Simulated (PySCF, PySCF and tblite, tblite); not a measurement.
# C₅H₄O₂: conformers and averaged spectra, part 2 of 2

PySCF and tblite. Atoms count from 0. Earlier steps stand in the parts before.

### Step 9. Excited states, conformer 1: CAM-B3LYP/def2-SVPD in chloroform

What the job is given:

```
{"job": {"xc": "CAM-B3LYP", "basis": "def2-SVPD", "nstates": 6, "ntriplets": 0, "solvent": "chloroform", "kind": "uv"}, "charge": 0, "multiplicity": 1}
O      2.641879     0.569175     0.726052
C      1.846545    -0.231053     0.303127
C      0.430847     0.020594     0.093002
C     -0.549448    -0.890352    -0.404401
C     -1.718458    -0.202619    -0.422405
O     -1.537741     1.056680     0.023129
C     -0.252238     1.191161     0.331550
H      2.154664    -1.260600     0.033444
H     -0.387775    -1.906059    -0.700454
H     -2.710961    -0.479916    -0.716888
H      0.088110     2.135661     0.707881
```

Standard output:

```text
coarse grid: 10088 points
cycle   1  E = -342.7424542670  dE =  1.646e+00  |g| = 8.321e-01  |ddm| = 7.349e+00
cycle   2  E = -342.5528612535  dE =  1.896e-01  |g| = 1.340e+00  |ddm| = 3.398e+00
cycle   3  E = -342.8870234498  dE = -3.342e-01  |g| = 9.464e-02  |ddm| = 2.259e+00
cycle   4  E = -342.8884035401  dE = -1.380e-03  |g| = 5.954e-02  |ddm| = 2.528e-01
cycle   5  E = -342.8892013704  dE = -7.978e-04  |g| = 9.351e-03  |ddm| = 9.816e-02
cycle   6  E = -342.8892302514  dE = -2.888e-05  |g| = 3.402e-03  |ddm| = 2.946e-02
cycle   7  E = -342.8892342148  dE = -3.963e-06  |g| = 1.847e-03  |ddm| = 1.178e-02
final grid: 99944 points
cycle   8  E = -342.9654048647  dE = -2.825e-05  |g| = 4.048e-03  |ddm| = 9.613e-02
cycle   9  E = -342.9654029154  dE =  1.949e-06  |g| = 5.408e-03  |ddm| = 1.313e-02
cycle  10  E = -342.9654084930  dE = -5.578e-06  |g| = 6.097e-04  |ddm| = 6.608e-03
cycle  11  E = -342.9654085740  dE = -8.100e-08  |g| = 1.838e-04  |ddm| = 1.191e-03
cycle  12  E = -342.9654085847  dE = -1.070e-08  |g| = 1.020e-04  |ddm| = 6.054e-04
cycle  13  E = -342.9654085873  dE = -2.591e-09  |g| = 2.807e-05  |ddm| = 1.452e-04
cycle  14  E = -342.9654085877  dE = -3.640e-10  |g| = 1.101e-05  |ddm| = 1.190e-04
converged SCF energy = -342.9654085877

Static polarisability (au): isotropic 76.452, principal 46.480 80.743 102.132

Singlet excitations
state   eV       nm        f      main configurations
  1   4.0865    303.4   0.00033   H-1->L 0.94
  2   4.9537    250.3   0.08997   H->L 0.98
  3   6.1379    202.0   0.16766   H-2->L 0.91
  4   6.6876    185.4   0.50854   H->L+1 0.90
  5   6.9257    179.0   0.00310   H->L+2 0.90
  6   7.6583    161.9   0.00007   H-1->L+1 0.67, H-3->L 0.20
```

Run time: 24 s. Hardware: 1 thread of Arm Neoverse V1, shared host; peak memory 0.83 GiB.

Key values: HOMO -8.41 eV, LUMO -0.55 eV; dipole 4.00 D; S1 4.09 eV.

### Step 10. Excited states, conformer 2: CAM-B3LYP/def2-SVPD in chloroform

What the job is given:

```
{"job": {"xc": "CAM-B3LYP", "basis": "def2-SVPD", "nstates": 6, "ntriplets": 0, "solvent": "chloroform", "kind": "uv"}, "charge": 0, "multiplicity": 1}
O      2.530328     1.018140    -0.133572
C      1.877630     0.007403    -0.173957
C      0.431510    -0.069728    -0.049212
C     -0.484180     1.009917     0.144134
C     -1.715048     0.444635     0.200337
O     -1.632967    -0.894411     0.057416
C     -0.347568    -1.202007    -0.091873
H      2.355965    -0.982973    -0.315979
H     -0.225752     2.044687     0.224637
H     -2.693066     0.862757     0.332668
H     -0.091428    -2.235749    -0.220564
```

Standard output:

```text
coarse grid: 10088 points
cycle   1  E = -342.7430941631  dE =  1.644e+00  |g| = 8.350e-01  |ddm| = 7.031e+00
cycle   2  E = -342.5466358276  dE =  1.965e-01  |g| = 1.352e+00  |ddm| = 3.325e+00
cycle   3  E = -342.8895314915  dE = -3.429e-01  |g| = 9.214e-02  |ddm| = 2.238e+00
cycle   4  E = -342.8907870949  dE = -1.256e-03  |g| = 6.066e-02  |ddm| = 2.275e-01
cycle   5  E = -342.8915706036  dE = -7.835e-04  |g| = 9.848e-03  |ddm| = 9.372e-02
cycle   6  E = -342.8916000449  dE = -2.944e-05  |g| = 3.971e-03  |ddm| = 3.190e-02
cycle   7  E = -342.8916046649  dE = -4.620e-06  |g| = 1.898e-03  |ddm| = 1.224e-02
final grid: 99944 points
cycle   8  E = -342.9671552718  dE = -2.907e-05  |g| = 4.593e-03  |ddm| = 1.014e-01
cycle   9  E = -342.9671519279  dE =  3.344e-06  |g| = 6.433e-03  |ddm| = 1.618e-02
cycle  10  E = -342.9671598778  dE = -7.950e-06  |g| = 5.536e-04  |ddm| = 7.417e-03
cycle  11  E = -342.9671599480  dE = -7.016e-08  |g| = 2.000e-04  |ddm| = 1.152e-03
cycle  12  E = -342.9671599592  dE = -1.122e-08  |g| = 1.063e-04  |ddm| = 6.684e-04
cycle  13  E = -342.9671599620  dE = -2.833e-09  |g| = 2.970e-05  |ddm| = 1.488e-04
cycle  14  E = -342.9671599624  dE = -3.819e-10  |g| = 1.029e-05  |ddm| = 1.172e-04
converged SCF energy = -342.9671599624

Static polarisability (au): isotropic 77.525, principal 46.641 81.626 104.307

Singlet excitations
state   eV       nm        f      main configurations
  1   4.2117    294.4   0.00036   H-1->L 0.94
  2   5.2305    237.0   0.14771   H->L 0.97
  3   6.2382    198.7   0.17921   H-2->L 0.89, H->L+1 0.08
  4   6.5476    189.4   0.43275   H->L+1 0.89
  5   7.0127    176.8   0.00193   H->L+2 0.90
  6   7.4769    165.8   0.00012   H-1->L+1 0.91
```

Wall time 20 s (1 thread of Arm Neoverse V1, shared host); peak memory 0.83 GiB.

This run: HOMO -8.49 eV, LUMO -0.40 eV; dipole 3.72 D; S1 4.21 eV.

### Step 11. Boltzmann average: properties at wB97X-D/pcSseg-1 in chloroform

What the job is given:

```
{"job": {"study": "conf", "smiles": "O=Cc1ccoc1", "search": {"seed": 6540, "n_embed": 60, "ff_keep": 14, "window": 4.0, "nmax": 6, "temps": [298.15, 350, 400, 600, 800], "t_ref": 298.15, "order": 0.001, "w0": 100.0}, "level": {"nmr": {"xc": "wB97X-D", "basis": "pcSseg-1", "solvent": "chloroform"}, "sp": {"xc": "PBE0", "basis": "def2-TZVP", "solvent": "chloroform"}, "j": {"xc": "B3LYP", "basis": {"default": "6-31G*", "H": "pcJ-1"}, "nuclei": ["H", "F", "P", "Si", "B"]}, "uv": {"xc": "CAM-B3LYP", "basis": "def2-SVPD", "nstates": 6, "ntriplets": 0, "solvent": "chloroform"}}, "kind": "conf"}, "charge": 0, "multiplicity": 1}
O      2.530328     1.018140    -0.133572
C      1.877630     0.007403    -0.173957
C      0.431510    -0.069728    -0.049212
C     -0.484180     1.009917     0.144134
C     -1.715048     0.444635     0.200337
O     -1.632967    -0.894411     0.057416
C     -0.347568    -1.202007    -0.091873
H      2.355965    -0.982973    -0.315979
H     -0.225752     2.044687     0.224637
H     -2.693066     0.862757     0.332668
H     -0.091428    -2.235749    -0.220564
```

Standard output:

```text
conformer  sym    E(xTB)   E(DFT)   G(298.15 K)  weight  dipole/D
    1     Cs      0.000    1.182    1.216   0.1139    3.879
    2     Cs      0.588    0.000    0.000   0.8861    3.708

mean shielding (ppm) by class
class atoms        298.15 K      350 K      400 K      600 K      800 K
  0 O  0           -273.684   -273.786   -273.874   -274.133   -274.288
  1 C  1             -6.051     -6.133     -6.205     -6.413     -6.539
  2 C  2             51.183     51.261     51.328     51.524     51.643
  3 C  3             70.254     70.116     69.997     69.647     69.437
  4 C  4              35.72     35.741     35.759     35.813     35.845
  5 O  5             32.716      32.75     32.778     32.863     32.914
  6 C  6             26.337     26.557     26.747     27.302     27.638
  7 H  7              21.59     21.591     21.591     21.593     21.594
  8 H  8             24.475     24.479     24.482     24.491     24.496
  9 H  9              24.02     24.021     24.022     24.026     24.028
 10 H  10            23.498      23.49     23.484     23.465     23.454
```

Wall time 1.9 min (1 thread of Arm Neoverse V1, shared host). This counts the runs that the step sums up.

The search (ETKDG and KDG, MMFF94s, GFN2-xTB) embedded 60 structures, kept 2 distinct ones after the force field and 2 after xTB; 2 were carried on (window 4.0 kcal/mol at the search's own energies). Energies: PBE0/def2-TZVP in chloroform with D3(BJ).

Conformer by conformer (298 K):

```tsv
no.	group	mirror pair	ΔE xTB	ΔE DFT	ΔG	weight (%)	μ (D)	O0–C1–C2–C3 (°)	A, B, C (GHz)
1	Cs	no	0.00	1.18	1.22	11.4	3.88	180	8.31, 2.00, 1.61
2	Cs	no	0.59	0.00	0.00	88.6	3.71	0	8.44, 1.98, 1.60
```

Energies in kcal/mol. ΔG holds xTB vibrations and rotation, symmetry numbers and mirror pairs.

Weights (%) by temperature:

```tsv
no.	298 K	350 K	400 K	600 K	800 K
2	88.6	85.1	82.1	73.3	68.0
1	11.4	14.9	17.9	26.7	32.0
```

How the weights hang on the way they are made:

```tsv
scheme	2	1	mean μ (D)
DFT free energy	89	11	3.73
DFT energy, symmetry counted	88	12	3.73
DFT energy alone	88	12	3.73
xTB energy, symmetry counted	27	73	3.83
xTB free energy	28	72	3.83
lowest conformer only	100	0	3.71
equal weights	50	50	3.79
```

Shifts against references run at the same level (1H TMS 31.81, 13C TMS 187.7 ppm of shielding), by class of atoms, at 298 K:

```tsv
atoms	environment	no. 2	no. 1	average
C1	aldehyde carbonyl carbon	193.5	195.9	193.8
C6	aromatic CH next to the ring oxygen	162.1	155.8	161.4
C4	aromatic CH next to the ring oxygen	152.1	151.5	152.0
C2	substituted aromatic carbon	136.8	134.6	136.5
C3	aromatic CH	117.0	121.0	117.5
H7	hydrogen on an aldehyde carbonyl carbon	10.22	10.21	10.22
H10	hydrogen on an aromatic CH next to the ring oxygen	8.29	8.50	8.31
H9	hydrogen on an aromatic CH next to the ring oxygen	7.80	7.76	7.79
H8	hydrogen on an aromatic CH	7.35	7.25	7.34
O0	aldehyde oxygen	-273.4 (σ)	-276.3 (σ)	-273.7 (σ)
O5	aromatic ring oxygen	32.6 (σ)	33.6 (σ)	32.7 (σ)
```

Couplings (Hz, B3LYP/6-31G*+pcJ-1; one pair named for each class), from conformers that hold 100 % of the weight:

```tsv
pair	bonds	no. 2	no. 1	average
H8–H9	3	2.1	2.1	2.1
H7–H8	4	-1.1	0.4	-0.9
H9–H10	4	0.8	1.0	0.9
```

Effective distances for nuclear Overhauser effects, ⟨r⁻⁶⟩^(−1/6) over all pairs of two classes (Å): H8···H9 2.74; H7···H10 2.80; H7···H8 3.56.

Lowest and brightest singlet by conformer (CAM-B3LYP/def2-SVPD in chloroform): no. 2 4.21 and 6.55 eV; no. 1 4.09 and 6.69 eV.

### Step 12. Shieldings, conformer 1: CAM-B3LYP/pcSseg-1 in dichloromethane

What the job is given:

```
{"job": {"xc": "CAM-B3LYP", "basis": "pcSseg-1", "solvent": "dichloromethane", "kind": "nmr", "pop": false}, "charge": 0, "multiplicity": 1}
O      2.641879     0.569175     0.726052
C      1.846545    -0.231053     0.303127
C      0.430847     0.020594     0.093002
C     -0.549448    -0.890352    -0.404401
C     -1.718458    -0.202619    -0.422405
O     -1.537741     1.056680     0.023129
C     -0.252238     1.191161     0.331550
H      2.154664    -1.260600     0.033444
H     -0.387775    -1.906059    -0.700454
H     -2.710961    -0.479916    -0.716888
H      0.088110     2.135661     0.707881
```

Standard output:

```text
coarse grid: 10088 points
cycle   1  E = -342.9418511190  dE =  1.697e+00  |g| = 8.731e-01  |ddm| = 3.221e+00
cycle   2  E = -342.7671012297  dE =  1.747e-01  |g| = 1.352e+00  |ddm| = 2.079e+00
cycle   3  E = -343.0900174006  dE = -3.229e-01  |g| = 9.345e-02  |ddm| = 1.420e+00
cycle   4  E = -343.0913527319  dE = -1.335e-03  |g| = 5.912e-02  |ddm| = 1.034e-01
cycle   5  E = -343.0921249019  dE = -7.722e-04  |g| = 9.712e-03  |ddm| = 5.382e-02
cycle   6  E = -343.0921549604  dE = -3.006e-05  |g| = 2.887e-03  |ddm| = 1.642e-02
cycle   7  E = -343.0921582365  dE = -3.276e-06  |g| = 1.693e-03  |ddm| = 6.082e-03
final grid: 99944 points
cycle   8  E = -343.1700527481  dE = -2.517e-05  |g| = 4.652e-03  |ddm| = 1.931e-02
cycle   9  E = -343.1700506722  dE =  2.076e-06  |g| = 6.013e-03  |ddm| = 7.202e-03
cycle  10  E = -343.1700571251  dE = -6.453e-06  |g| = 7.517e-04  |ddm| = 4.204e-03
cycle  11  E = -343.1700572331  dE = -1.080e-07  |g| = 1.570e-04  |ddm| = 5.723e-04
cycle  12  E = -343.1700572401  dE = -6.998e-09  |g| = 1.017e-04  |ddm| = 2.807e-04
cycle  13  E = -343.1700572424  dE = -2.340e-09  |g| = 2.619e-05  |ddm| = 7.911e-05
cycle  14  E = -343.1700572427  dE = -2.475e-10  |g| = 1.018e-05  |ddm| = 5.754e-05
converged SCF energy = -343.1700572427

GIAO shielding tensors (ppm)
atom      isotropic    diamagn.    paramagn.     s11        s22        s33       span
  0 O     -280.187     400.669    -680.856   -855.090   -369.802    384.331   1239.422
  1 C      -13.872     241.907    -255.779   -100.528    -36.178     95.091    195.620
  2 C       48.140     263.110    -214.971    -31.605     40.310    135.714    167.318
  3 C       62.453     251.091    -188.638    -30.025     55.428    161.956    191.981
  4 C       31.602     253.157    -221.554    -49.460     41.333    102.934    152.395
  5 O       30.744     398.054    -367.310   -112.667    -70.970    275.869    388.537
  6 C       27.422     251.755    -224.333    -50.051     20.805    111.511    161.562
  7 H       21.563      27.482      -5.919     18.457     21.840     24.392      5.936
  8 H       24.486      31.897      -7.412     23.159     24.673     25.625      2.466
  9 H       23.996      29.636      -5.640     21.034     25.343     25.611      4.578
 10 H       23.256      31.146      -7.890     19.984     24.317     25.466      5.482
```

Run time: 14 s. Hardware: 1 thread of Arm Neoverse V1, shared host; peak memory 0.74 GiB.

This run: HOMO -8.36 eV, LUMO -0.35 eV; dipole 3.88 D.

### Step 13. Shieldings, conformer 2: CAM-B3LYP/pcSseg-1 in dichloromethane

What the job is given:

```
{"job": {"xc": "CAM-B3LYP", "basis": "pcSseg-1", "solvent": "dichloromethane", "kind": "nmr", "pop": false}, "charge": 0, "multiplicity": 1}
O      2.530328     1.018140    -0.133572
C      1.877630     0.007403    -0.173957
C      0.431510    -0.069728    -0.049212
C     -0.484180     1.009917     0.144134
C     -1.715048     0.444635     0.200337
O     -1.632967    -0.894411     0.057416
C     -0.347568    -1.202007    -0.091873
H      2.355965    -0.982973    -0.315979
H     -0.225752     2.044687     0.224637
H     -2.693066     0.862757     0.332668
H     -0.091428    -2.235749    -0.220564
```

Standard output:

```text
coarse grid: 10088 points
cycle   1  E = -342.9427516944  dE =  1.695e+00  |g| = 8.751e-01  |ddm| = 3.224e+00
cycle   2  E = -342.7632659381  dE =  1.795e-01  |g| = 1.360e+00  |ddm| = 2.135e+00
cycle   3  E = -343.0922905589  dE = -3.290e-01  |g| = 9.100e-02  |ddm| = 1.462e+00
cycle   4  E = -343.0935188971  dE = -1.228e-03  |g| = 5.964e-02  |ddm| = 9.988e-02
cycle   5  E = -343.0942661122  dE = -7.472e-04  |g| = 1.008e-02  |ddm| = 5.152e-02
cycle   6  E = -343.0942969403  dE = -3.083e-05  |g| = 3.266e-03  |ddm| = 1.718e-02
cycle   7  E = -343.0943004231  dE = -3.483e-06  |g| = 1.909e-03  |ddm| = 6.006e-03
final grid: 99944 points
cycle   8  E = -343.1715389811  dE = -2.502e-05  |g| = 5.348e-03  |ddm| = 1.909e-02
cycle   9  E = -343.1715351133  dE =  3.868e-06  |g| = 7.292e-03  |ddm| = 8.355e-03
cycle  10  E = -343.1715446206  dE = -9.507e-06  |g| = 6.853e-04  |ddm| = 4.975e-03
cycle  11  E = -343.1715447140  dE = -9.336e-08  |g| = 1.698e-04  |ddm| = 5.435e-04
cycle  12  E = -343.1715447213  dE = -7.272e-09  |g| = 1.085e-04  |ddm| = 3.187e-04
cycle  13  E = -343.1715447239  dE = -2.600e-09  |g| = 2.738e-05  |ddm| = 8.395e-05
cycle  14  E = -343.1715447241  dE = -2.685e-10  |g| = 9.317e-06  |ddm| = 6.183e-05
converged SCF energy = -343.1715447241

GIAO shielding tensors (ppm)
atom      isotropic    diamagn.    paramagn.     s11        s22        s33       span
  0 O     -276.542     401.329    -677.871   -859.229   -362.675    392.277   1251.506
  1 C      -11.391     241.685    -253.076    -97.393    -36.956    100.176    197.570
  2 C       45.963     262.991    -217.028    -15.967     19.285    134.573    150.540
  3 C       67.134     250.481    -183.347    -30.554     64.086    167.870    198.424
  4 C       31.044     253.416    -222.372    -50.938     42.417    101.655    152.593
  5 O       29.547     397.978    -368.431   -119.990    -61.314    269.944    389.933
  6 C       20.099     252.050    -231.951    -62.245     13.688    108.854    171.099
  7 H       21.557      27.191      -5.634     18.457     21.644     24.571      6.114
  8 H       24.427      32.211      -7.784     22.012     24.825     26.444      4.432
  9 H       23.960      29.658      -5.698     20.853     25.296     25.732      4.879
 10 H       23.442      30.915      -7.473     21.105     24.176     25.045      3.940
```

Wall time 13 s (1 thread of Arm Neoverse V1, shared host); peak memory 0.74 GiB.

This run: HOMO -8.43 eV, LUMO -0.25 eV; dipole 3.65 D.

### Step 14. Averages: properties at CAM-B3LYP/pcSseg-1 in dichloromethane

What the job is given:

```
{"job": {"study": "conf", "smiles": "O=Cc1ccoc1", "search": {"seed": 6540, "n_embed": 60, "ff_keep": 14, "window": 4.0, "nmax": 6, "temps": [298.15, 350, 400, 600, 800], "t_ref": 298.15, "order": 0.001, "w0": 100.0}, "level": {"nmr": {"xc": "CAM-B3LYP", "basis": "pcSseg-1", "solvent": "dichloromethane"}, "change": "CAM-B3LYP/pcSseg-1; solvent dichloromethane", "top": 4}, "kind": "conf"}, "charge": 0, "multiplicity": 1}
O      2.530328     1.018140    -0.133572
C      1.877630     0.007403    -0.173957
C      0.431510    -0.069728    -0.049212
C     -0.484180     1.009917     0.144134
C     -1.715048     0.444635     0.200337
O     -1.632967    -0.894411     0.057416
C     -0.347568    -1.202007    -0.091873
H      2.355965    -0.982973    -0.315979
H     -0.225752     2.044687     0.224637
H     -2.693066     0.862757     0.332668
H     -0.091428    -2.235749    -0.220564
```

Standard output:

```text
conformer  sym    E(xTB)   E(DFT)   G(298.15 K)  weight  dipole/D
    1     Cs      0.000    0.938    0.971   0.1626    3.883
    2     Cs      0.588    0.000    0.000   0.8374    3.646

mean shielding (ppm) by class
class atoms        298.15 K      350 K      400 K      600 K      800 K
  0 O  0           -277.135   -277.267   -277.375   -277.668   -277.834
  1 C  1            -11.794    -11.884    -11.958    -12.157     -12.27
  2 C  2             46.317     46.396     46.461     46.636     46.735
  3 C  3             66.373     66.203     66.065     65.688     65.475
  4 C  4             31.135     31.155     31.172     31.217     31.242
  5 O  5             29.742     29.785      29.82     29.917     29.971
  6 C  6              21.29     21.555     21.772     22.361     22.694
  7 H  7             21.558     21.558     21.559     21.559     21.559
  8 H  8             24.437     24.439      24.44     24.445     24.448
  9 H  9             23.966     23.967     23.968     23.971     23.973
 10 H  10            23.412     23.405       23.4     23.385     23.376
```

Wall time 27 s (1 thread of Arm Neoverse V1, shared host). This counts the runs that the step sums up.

Against the first level, at 298 K (shieldings, ppm; largest changes first):

```tsv
atoms	wB97X-D/pcSseg-1 in chloroform	CAM-B3LYP/pcSseg-1 in dichloromethane	change
C1	-6.1	-11.8	-5.7
C6	26.3	21.3	-5.0
C2	51.2	46.3	-4.9
C4	35.7	31.1	-4.6
C3	70.3	66.4	-3.9
O0	-273.7	-277.1	-3.5
O5	32.7	29.7	-3.0
H10	23.50	23.41	-0.09
H9	24.02	23.97	-0.05
H8	24.48	24.44	-0.04
```

Weights: from PBE0/def2-TZVP in chloroform energies 1: 11 %, 2: 89 %; from CAM-B3LYP/pcSseg-1 in dichloromethane energies 1: 16 %, 2: 84 % (with a dispersion term where the level has one and the same thermal terms, so they don't follow from the SCF energies alone). Times: 1.9 min and 27 s.

### Step 15. What came out

What follows sums up all 2 parts.

| quantity | value |
| --- | --- |
| conformers | 2; the first in weight is no. 2 (Cs), 89 % at 298 K |
| root-mean-square dipole | 3.73 D |
| averaged 13C shifts (wB97X-D/pcSseg-1 in chloroform) | 193.8, 161.4, 152.0, 136.5, 117.5 ppm |
| averaged 1H shifts (wB97X-D/pcSseg-1 in chloroform) | 10.22, 8.31, 7.79, 7.34 ppm |

What this shows: Conformer 2 leads with 89 % at 298 K, and its share goes from 89 % at 298 K to 68 % at 800 K. xTB puts no. 1 lowest, DFT no. 2. Among conformers over 5 %, C6 differs by 6.3 ppm, while the average moves by 1.3 ppm from 298 to 800 K. Going from wB97X-D/pcSseg-1 in chloroform to CAM-B3LYP/pcSseg-1 in dichloromethane moves C1 most, by 5.7 ppm of raw shielding; the energies behind both averages, dispersion terms included where typed, rank the same conformer first.
